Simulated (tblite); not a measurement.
# C3H12Ge2Si: the cost of one run

Computed with tblite 0.8.0 and PySCF 2.14.0, with density-fitted response routines of our own, on a single molecule in the gas phase. Atoms count from 0, in the outputs and in this text.

## Step 1: The molecule as given

18 atoms, charge 0, multiplicity 1; geometry from: force field or distance geometry start.

Bonds of the start (Å): C0–C1 1.32, C1–C2 1.50, C2–Si3 1.83, Si3–Ge4 2.29, Ge4–Ge5 2.38, C0–H6 1.09, C0–H7 1.09, C1–H8 1.09, C2–H9 1.09, C2–H10 1.12, Si3–H11 1.48, Si3–H12 1.47, Ge4–H13 1.56, Ge4–H14 1.54, Ge5–H15 1.56, Ge5–H16 1.55, Ge5–H17 1.56.

## Step 2: Optimising the geometry with GFN2-xTB

Job settings and geometry (Å):

```
{"job": {"kind": "relax", "xc": "GFN2-xTB", "basis": "xTB"}, "charge": 0, "multiplicity": 1}
C     -2.861700     1.090800     0.215100
C     -1.618100     0.785400    -0.097700
C     -1.254100    -0.439300    -0.889200
Si    -0.165300    -1.572700     0.056000
Ge     2.056800    -1.020600    -0.020000
Ge     2.434200     1.188600    -0.831500
H     -3.675000     0.454300    -0.130200
H     -3.128500     1.972600     0.799600
H     -0.817400     1.433700     0.265500
H     -0.924600    -0.182800    -1.895900
H     -2.230200    -0.983600    -1.010200
H     -0.614200    -1.692700     1.465200
H     -0.341200    -2.921700    -0.501600
H      2.723000    -1.987700    -1.042100
H      2.661200    -1.218800     1.386000
H      3.968300     1.453400    -0.694500
H      2.108100     1.373400    -2.331000
H      1.669900     2.274100    -0.019900
```

Command:

```
OMP_NUM_THREADS=1 python probes_run.py task.json out
```

The driver reads the jobs from task.json and runs them one after another.

**Question.** How long does this first job take on 1 thread of Arm Neoverse N1, shared host, and how much memory does it need?

About 1.6 s, with a peak of 0.18 GiB.
